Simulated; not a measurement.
# PtSe2 sheet: levels of theory, part 2 of 2

The task, for PtSe2 sheet: compare levels of theory; the runs are relaxing cell and atoms and single point.

DFT PBE+D3(BJ), scalar-relativistic, plane waves, PAW, and further levels as typed in the inputs. The steps go on from the part before.

## Step 4: Single point: PBE with spin-orbit coupling

It takes the final geometry of step 2.

input.yaml reads:

```yaml
crystal:
  lattice:
    - [3.7068012726, 0.0, 0.0]
    - [-1.8534006363, 3.2101840689, 0.0]
    - [0.0, 0.0, 28.9599999999]
  atoms:
    - { symbol: Pt, position: [0.0, 0.0, 0.329109116] }
    - { symbol: Se, position: [0.3333333333, 0.6666666667, 0.3748522637] }
    - { symbol: Se, position: [0.6666666667, 0.3333333333, 0.2833659683] }
  periodic: [true, true, false]
scf:
  occupations: { method: gaussian, width: 0.03 }
  n_extra_bands: 20
output:
  forces: false
  stress: false
  eigenvalues: true
  optics:
    e_range: [0, 5]
    de: 0.04
    sigma: 0.08
    nscf_kmesh: { grid: [30, 30, 1] }
kpoints:
  mp_grid: { grid: [12, 12, 1] }
  band_path:
    path:
      - [[0.0, 0.0, 0.0], [0.5, 0.0, 0.0], [0.33333333, 0.33333333, 0.0], [0.0, 0.0, 0.0], [0.0, 0.0, 0.5], [0.5, 0.0, 0.5], [0.33333333, 0.33333333, 0.5], [0.0, 0.0, 0.5]]
      - [[0.5, 0.0, 0.5], [0.5, 0.0, 0.0]]
      - [[0.33333333, 0.33333333, 0.5], [0.33333333, 0.33333333, 0.0]]
    npoints: 14
magnetization:
  noncollinear: true
  spin_orbit: true
```

Run with:

```console
dft run input.yaml --threads 4 --pin off --max-ram 12288MiB --backend cpu --events-out ev --progress --plain --runs-dir out
```

Output:

```text
Warning: RAYON_NUM_THREADS=4 ignored (pool sized by the plan → 4); use --threads N
scf.n_extra_bands = 20 over 50 filled bands (N_el = 50.0): the run solves 70 bands
Engine: dft, x86_64-unknown-linux-gnu
Pseudopotentials: kind: paw_fr
Pseudopotential: Pt, paw_fr, valence charge 18, recommended cutoff 420 eV (normal), Pt.paw#standard-fr
Pseudopotential: Se, paw_fr, valence charge 16, recommended cutoff 420 eV (normal), Se.paw#standard-fr
Functional definition: PBE
  parameter kappa = 0.804
  parameter beta = 0.06672455060314922
  exchange = pbe_x(kappa = kappa, mu = beta*pi^2/3)
  correlation = pbe_c(beta = beta)
non-collinear run that drives no moment, with spin-orbit: no starting moment large enough to seed its density (crystal.atoms[].spin), no starting occupations that ask for one, no magnetisation constraint and no magnetic field, so the semilocal B_xc is pinned to zero
Crystal: 3 atoms, lattice volume = 344.610 Å³
Basis set: ecut = 420 eV, 6769 PW (Γ)
Bands: 70, of which v1, the nominal top of the filled ones, is band 50 counted from 1 (49 counted from 0)
Symmetry: 12 space group operations + 12 with time reversal
Magnetic group: BNS 164.86 (UNI 1316), of the structure as read, at distance tolerance 7.0e-5 Å
k-points: 19 of 144
Projection manifold: j_resolved (fully-relativistic pseudo-atomic orbitals)
Non-local potential: Pt, projectors of the file, l = 0: 3, l = 1: 4, l = 2: 4, l = 3: 2
Non-local potential: Se, projectors of the file, l = 0: 2, l = 1: 4, l = 2: 6, l = 3: 2
PAW form: soft (Blöchl's): semilocal exchange-correlation on the pseudo side does not see the compensation charge
PAW one-centre angular grid: Pt, 590 points (default); XC on 64 Gauss nodes
PAW one-centre angular grid: Se, 590 points (default); XC on 96 Gauss nodes
Initial density: superposition of atomic densities (neutral atoms: chi_scale 0, normalization atom)
Initial wavefunctions: pseudopotential atomic-orbital guess
Functional: x = pbe(κ = 0.804, μ = 0.2195149727645171), c = pbe(β = 0.06672455060314922)
SCF iter   1: F=—  HF=-23498.120635 eV  |F-HF|=—  |Δ(HF+E_count)|=         —  Δρ=3.57e-2  dr2=4.65e0  dr2_m=0.00e0 (ungated)  ethr=3.10e-3  |M|=0.00e0 ∫|m|=0.00e0 μB  |m|>n=0.0e0 m-floor=0.0e0 τ_xc=0.0e0  β_m=0.30  ⟨swp⟩=14.8  Hψ=5222  notcnv=0  defer=120
preconditioner: auto → Resta (q_TF=auto, 1.978 Å⁻¹)  ε∞=1.7  [insulator: Δε(μ)=1.531 eV  Ē_g=11.136 eV  σ=0.030 eV  W_gap=1.00  n_scr=36 (ndim 8)  ℏωp=9.4 eV  f_vac=0.780  D(μ)=0.00/eV (n_scr^D=0)  ε∞_Penn≈1.7  vacuum switching on, ρ_ref=9.0e-3 e/Å³]
spin=Noncollinear: Resta preconditioning applied to the charge; magnetization (m_x, m_y, m_z) channels mix plain (no charge-response kernel on spin).
SCF iter   2: F=—  HF=-23497.375583 eV  |F-HF|=—  |Δ(HF+E_count)|=   7.45e-1  Δρ=1.36e-2  dr2=4.97e-1  dr2_m=0.00e0 (ungated)  ethr=3.10e-3  |M|=0.00e0 ∫|m|=0.00e0 μB  |m|>n=0.0e0 m-floor=0.0e0 τ_xc=0.0e0  β_m=0.29  ⟨swp⟩=3.4  Hψ=1461  notcnv=0  defer=304
SCF iter   3: F=—  HF=-23497.311189 eV  |F-HF|=—  |Δ(HF+E_count)|=   6.44e-2  Δρ=1.06e-2  dr2=1.41e-1  dr2_m=0.00e0 (ungated)  ethr=9.94e-4  |M|=0.00e0 ∫|m|=0.00e0 μB  |m|>n=0.0e0 m-floor=0.0e0 τ_xc=0.0e0  β_m=0.54  ⟨swp⟩=3.0  Hψ=885  notcnv=0  defer=304
SCF iter   4: F=—  HF=-23497.291545 eV  |F-HF|=—  |Δ(HF+E_count)|=   1.96e-2  Δρ=1.89e-3  dr2=8.06e-3  dr2_m=0.00e0 (ungated)  ethr=2.83e-4  |M|=0.00e0 ∫|m|=0.00e0 μB  |m|>n=0.0e0 m-floor=0.0e0 τ_xc=0.0e0  β_m=0.55  ⟨swp⟩=2.9  Hψ=859  notcnv=0  defer=304
SCF iter   5: F=—  HF=-23497.290458 eV  |F-HF|=—  |Δ(HF+E_count)|=   1.09e-3  Δρ=2.51e-4  dr2=1.34e-4  dr2_m=0.00e0 (ungated)  ethr=1.61e-5  |M|=0.00e0 ∫|m|=0.00e0 μB  |m|>n=0.0e0 m-floor=0.0e0 τ_xc=0.0e0  β_m=0.69  ⟨swp⟩=3.2  Hψ=990  notcnv=0  defer=304
SCF iter   6: F=—  HF=-23497.290513 eV  |F-HF|=—  |Δ(HF+E_count)|=   5.43e-5  Δρ=9.26e-5  dr2=3.55e-5  dr2_m=0.00e0 (ungated)  ethr=2.68e-7  |M|=0.00e0 ∫|m|=0.00e0 μB  |m|>n=0.0e0 m-floor=0.0e0 τ_xc=0.0e0  β_m=0.75  ⟨swp⟩=3.8  Hψ=1224  notcnv=0  defer=304
SCF iter   7: F=—  HF=-23497.290515 eV  |F-HF|=—  |Δ(HF+E_count)|=   2.04e-6  Δρ=8.02e-6  dr2=4.36e-7  dr2_m=0.00e0 (ungated)  ethr=7.10e-8  |M|=0.00e0 ∫|m|=0.00e0 μB  |m|>n=0.0e0 m-floor=0.0e0 τ_xc=0.0e0  β_m=0.80  ⟨swp⟩=2.9  Hψ=820  notcnv=0  defer=304
SCF iter   8: F=—  HF=-23497.290476 eV  |F-HF|=—  |Δ(HF+E_count)|=   3.87e-5  Δρ=2.58e-6  dr2=1.83e-8  dr2_m=0.00e0 (ungated)  ethr=8.72e-10  |M|=0.00e0 ∫|m|=0.00e0 μB  |m|>n=0.0e0 m-floor=0.0e0 τ_xc=0.0e0  β_m=0.83  ⟨swp⟩=3.6  Hψ=1357  notcnv=0  defer=304
SCF iter   9: F=—  HF=-23497.290476 eV  |F-HF|=—  |Δ(HF+E_count)|=   7.03e-9  Δρ=8.38e-7  dr2=3.01e-9  dr2_m=0.00e0 (ungated)  ethr=3.66e-11  |M|=0.00e0 ∫|m|=0.00e0 μB  |m|>n=0.0e0 m-floor=0.0e0 τ_xc=0.0e0  β_m=0.75  ⟨swp⟩=3.5  Hψ=1227  notcnv=0  defer=304
SCF iter  10: F=—  HF=-23497.290476 eV  |F-HF|=—  |Δ(HF+E_count)|=  8.84e-10  Δρ=2.91e-7  dr2=5.28e-10  dr2_m=0.00e0 (ungated)  ethr=6.03e-12  |M|=0.00e0 ∫|m|=0.00e0 μB  |m|>n=0.0e0 m-floor=0.0e0 τ_xc=0.0e0  β_m=0.71  ⟨swp⟩=2.9  Hψ=1095  notcnv=0  defer=304
SCF iter  11: F=—  HF=-23497.290476 eV  |F-HF|=—  |Δ(HF+E_count)|=  1.09e-10  Δρ=7.56e-8  dr2=2.95e-11  dr2_m=0.00e0 (ungated)  ethr=1.06e-12  |M|=0.00e0 ∫|m|=0.00e0 μB  |m|>n=0.0e0 m-floor=0.0e0 τ_xc=0.0e0  β_m=0.81  ⟨swp⟩=2.5  Hψ=897  notcnv=0  defer=304
SCF iter  12: F=-23497.290476 eV  HF=-23497.290476 eV  |F-HF|=1.60e-10  |Δ(HF+E_count)|=  1.46e-11  Δρ=7.97e-9  dr2=3.74e-13  dr2_m=0.00e0 (ungated)  ethr=1.00e-12  |M|=0.00e0 ∫|m|=0.00e0 μB  |m|>n=0.0e0 m-floor=0.0e0 τ_xc=0.0e0  ⟨swp⟩=22.9  Hψ=4590  notcnv=0
SCF 1 converged in 12 iterations: F = -23497.290476 eV  dr2 = 3.74e-13
NSCF: frozen V_eff on 129 k-points
NSCF: frozen V_eff on 91 k-points
Optics k sum: 0 of 91 k-points
[...]
SCF converged after 12 iterations
Magnetization: |M| = 0.0000 μB,  M = (+0.0000, +0.0000, +0.0000) μB
Absolute magnetization: 0.0000 μB (∫|m|)
  site 0: m = (+0.0000, +0.0000, +0.0000) μB, |m| = 0.0000 μB  (R = 1.04 Å)
  site 1: m = (+0.0000, +0.0000, +0.0000) μB, |m| = 0.0000 μB  (R = 1.04 Å)
  site 2: m = (+0.0000, +0.0000, +0.0000) μB, |m| = 0.0000 μB  (R = 1.04 Å)
Free energy (F): -23497.290476 eV
Harris-Foulkes:  -23497.290476 eV  (|F-HF|=1.60e-10)
Internal energy: -23497.290476 eV  (E = F + TS)
E sigma→0 (E₀):  -23497.290476 eV
Fermi energy:    -4.852332 eV
--- Per-component energies (eV) ---
  E_band       = -1853.798357
  E_kinetic    = 873.156384
  E_local      = -118921.049819  (includes V_loc(G=0)·N_el)
  E_nonlocal   = -1002.335941
  E_hartree    = 58771.790272
  E_xc         = -469.972694
  E_vxc        = -498.922999  (∫ρ·V_xc dr)
  E_paw        = -13304.770249  (= ΣΔE_a)
  E_vpaw       = 151.774385  (= ΣTr[D̂ρ^β])
  E_aug_tail   = -0.001019  (compensation charges beyond the density's cutoff)
  E_ewald      = 50555.892590
  E_smearing   = -0.000000  (= −TS)
  E_closure    = 0.000000  (closes the sum)
  Σ components = -23497.290476   (vs F -23497.290476, Δ=0.00e0)
--- Band table (eV; the first three rows and the last of 19) ---
  k-point 0: bands = ["-104.0033", "-104.0033", "-69.3412", "-69.3412", "-54.3921", "-54.3921", "-54.3567", "-54.3567", "-53.5516", "-53.5516", "-53.5419", "-53.5419", "-53.5176", "-53.5176", "-53.5122", "-53.5122", "-52.6650", "-52.6650", "-52.6629", "-52.6629", "-52.6366", "-52.6366", "-52.6307", "-52.6307", "-52.6207", "-52.6207", "-52.6199", "-52.6199", "-19.7137", "-19.7137", "-17.9463", "-17.9463", "-11.0480", "-11.0480", "-10.9571", "-10.9571", "-10.6533", "-10.6533", "-8.6784", "-8.6784", "-8.4719", "-8.4719", "-6.8814", "-6.8814", "-6.4492", "-6.4492", "-5.8199", "-5.8199", "-5.4533", "-5.4533", "-2.7138", "-2.7138", "-2.6707", "-2.6707", "-1.1538 (-1.1539°)", "-1.1538 (-1.1539°)", "-0.4724 (-0.4754°)", "-0.4724 (-0.4754°)", "-0.1590 (-0.1674°)", "-0.1590 (-0.1674°)", "0.2367", "0.2367", "0.6667", "0.6667", "1.0727", "1.0727", "2.1237", "2.1237", "2.3219", "2.3219"]
  k-point 1: bands = ["-104.0033", "-104.0033", "-69.3413", "-69.3413", "-54.3925", "-54.3925", "-54.3570", "-54.3570", "-53.5513", "-53.5513", "-53.5425", "-53.5425", "-53.5172", "-53.5172", "-53.5124", "-53.5124", "-52.6649", "-52.6649", "-52.6629", "-52.6629", "-52.6365", "-52.6365", "-52.6310", "-52.6310", "-52.6206", "-52.6206", "-52.6199", "-52.6199", "-19.6384", "-19.6384", "-17.9500", "-17.9500", "-11.0340", "-11.0340", "-10.9001", "-10.9001", "-10.6218", "-10.6218", "-8.7561", "-8.7561", "-8.5541", "-8.5541", "-7.1513", "-7.1513", "-6.3145", "-6.3145", "-5.8177", "-5.8177", "-5.4914", "-5.4914", "-3.1962", "-3.1962", "-2.8049", "-2.8049", "-0.8957 (-0.8959°)", "-0.8957 (-0.8959°)", "-0.3296 (-0.3346°)", "-0.3296 (-0.3346°)", "0.2664", "0.2664", "0.3848", "0.3848", "0.7730", "0.7730", "1.1834", "1.1834", "2.1214", "2.1214", "2.2623", "2.2623"]
  k-point 2: bands = ["-104.0032", "-104.0032", "-69.3416", "-69.3416", "-54.3935", "-54.3935", "-54.3578", "-54.3578", "-53.5506", "-53.5506", "-53.5441", "-53.5441", "-53.5163", "-53.5163", "-53.5128", "-53.5128", "-52.6646", "-52.6646", "-52.6630", "-52.6630", "-52.6361", "-52.6361", "-52.6319", "-52.6319", "-52.6201", "-52.6201", "-52.6199", "-52.6199", "-19.4219", "-19.4219", "-17.9615", "-17.9615", "-11.0050", "-11.0050", "-10.7587", "-10.7587", "-10.4883", "-10.4883", "-9.1006", "-9.1006", "-8.6906", "-8.6906", "-7.6352", "-7.6352", "-6.1773", "-6.1773", "-5.8150", "-5.8150", "-5.5881", "-5.5881", "-4.0106", "-4.0106", "-3.0130", "-3.0130", "-0.3524 (-0.3533°)", "-0.3524 (-0.3533°)", "-0.0407 (-0.0455°)", "-0.0407 (-0.0455°)", "0.5603", "0.5603", "0.8176", "0.8176", "1.0076", "1.0076", "1.5110", "1.5110", "2.1827", "2.1827", "2.5578", "2.5578"]
  k-point 18: bands = ["-104.0030", "-104.0030", "-69.3429", "-69.3429", "-54.3984", "-54.3984", "-54.3614", "-54.3614", "-53.5510", "-53.5510", "-53.5466", "-53.5466", "-53.5157", "-53.5157", "-53.5127", "-53.5127", "-52.6636", "-52.6636", "-52.6630", "-52.6630", "-52.6358", "-52.6358", "-52.6345", "-52.6345", "-52.6196", "-52.6196", "-52.6186", "-52.6186", "-18.0782", "-18.0782", "-18.0210", "-18.0210", "-10.9861", "-10.9861", "-10.7601", "-10.7601", "-10.5838", "-10.5838", "-9.4812", "-9.4812", "-9.0030", "-9.0030", "-8.2307", "-8.2307", "-8.0051", "-8.0051", "-6.7009", "-6.7009", "-6.5165", "-6.5165", "-3.8713", "-3.8713", "-3.8582", "-3.8582", "0.3737", "0.3737", "2.2969", "2.2969", "2.5315", "2.5315", "3.1157 (3.1157°)", "3.1157 (3.1157°)", "3.3592 (3.3592°)", "3.3592 (3.3592°)", "3.8306 (3.8303°)", "3.8306 (3.8303°)", "3.9129", "3.9129", "4.8189", "4.8189"]
  ° read free of the cell's end (the report's vacuum.weakly_bound_levels)
```

Wall time 9.4 min (4 threads of Intel Xeon Platinum 8259CL at 2.50GHz (Skylake/Cascade Lake), shared host); peak memory 3.4 GiB.

From bands.tsv, the levels nearest the gap at the path's corners, in eV from the valence-band top:

```tsv
point	band 47	band 48	band 49	band 50	band 51	band 52	band 53	band 54
Γ	-0.37	-0.37	0.00	0.00	2.74	2.74	2.78	2.78
M	-1.88	-1.88	-1.59	-1.59	2.23	2.23	2.50	2.50
K	-1.25	-1.25	-1.06	-1.06	1.58	1.58	1.59	1.59
Γ	-0.37	-0.37	0.00	0.00	2.74	2.74	2.78	2.78
A	-0.37	-0.37	0.00	0.00	2.74	2.74	2.78	2.78
L	-1.88	-1.88	-1.59	-1.59	2.23	2.23	2.50	2.50
H	-1.25	-1.25	-1.06	-1.06	1.58	1.58	1.59	1.59
A	-0.37	-0.37	0.00	0.00	2.74	2.74	2.78	2.78
L	-1.88	-1.88	-1.59	-1.59	2.23	2.23	2.50	2.50
M	-1.88	-1.88	-1.59	-1.59	2.23	2.23	2.50	2.50
H	-1.25	-1.25	-1.06	-1.06	1.58	1.58	1.59	1.59
K	-1.25	-1.25	-1.06	-1.06	1.58	1.58	1.59	1.59
```

Highest filled and lowest empty level along the path:

```
distance (1/Å)  highest filled (eV)  lowest empty (eV)
          0.00                 0.00               2.74
          0.28                -0.10               1.65
          0.56                -0.44               1.34
          0.84                -1.24               2.10
          1.06                -1.52               2.21
          1.22                -1.17               1.84
          1.38                -1.02               1.49
          1.54                -1.06               1.58
          1.87                -0.54               1.29
          2.19                -0.20               1.52
          2.51                -0.04               2.28
          2.69                 0.00               2.74
          2.72                 0.00               2.74
          2.75                 0.00               2.74
          2.78                 0.00               2.74
          3.06                -0.10               1.65
          3.34                -0.44               1.34
          3.62                -1.24               2.10
          3.84                -1.52               2.21
          4.00                -1.17               1.84
          4.16                -1.02               1.49
          4.33                -1.06               1.58
          4.65                -0.54               1.29
          4.97                -0.20               1.52
          5.29                -0.04               2.28
          5.46                -1.59               2.23
          5.49                -1.59               2.23
          5.53                -1.59               2.23
          5.56                -1.59               2.23
          5.58                -1.06               1.58
          5.61                -1.06               1.58
          5.64                -1.06               1.58
          5.67                -1.06               1.58
```

## Step 5: Results

The summary covers parts 1 to 2.

```
step                         level  energy (eV)  gap on the mesh (eV)     time
   2                    PBE+D3(BJ)   -23463.247                  1.38     33 s
   3                           PBE   -23462.351                  1.38     61 s
   4  PBE with spin-orbit coupling   -23497.290                  1.20  9.4 min
```

Totals of different systems or levels have different zeros; only balanced differences at one level mean anything.

In words: The gap on the mesh runs from 1.20 eV with PBE with spin-orbit coupling to 1.38 eV with PBE. In step 4 the valence top lies at Γ and the conduction bottom between Γ and M on the path.
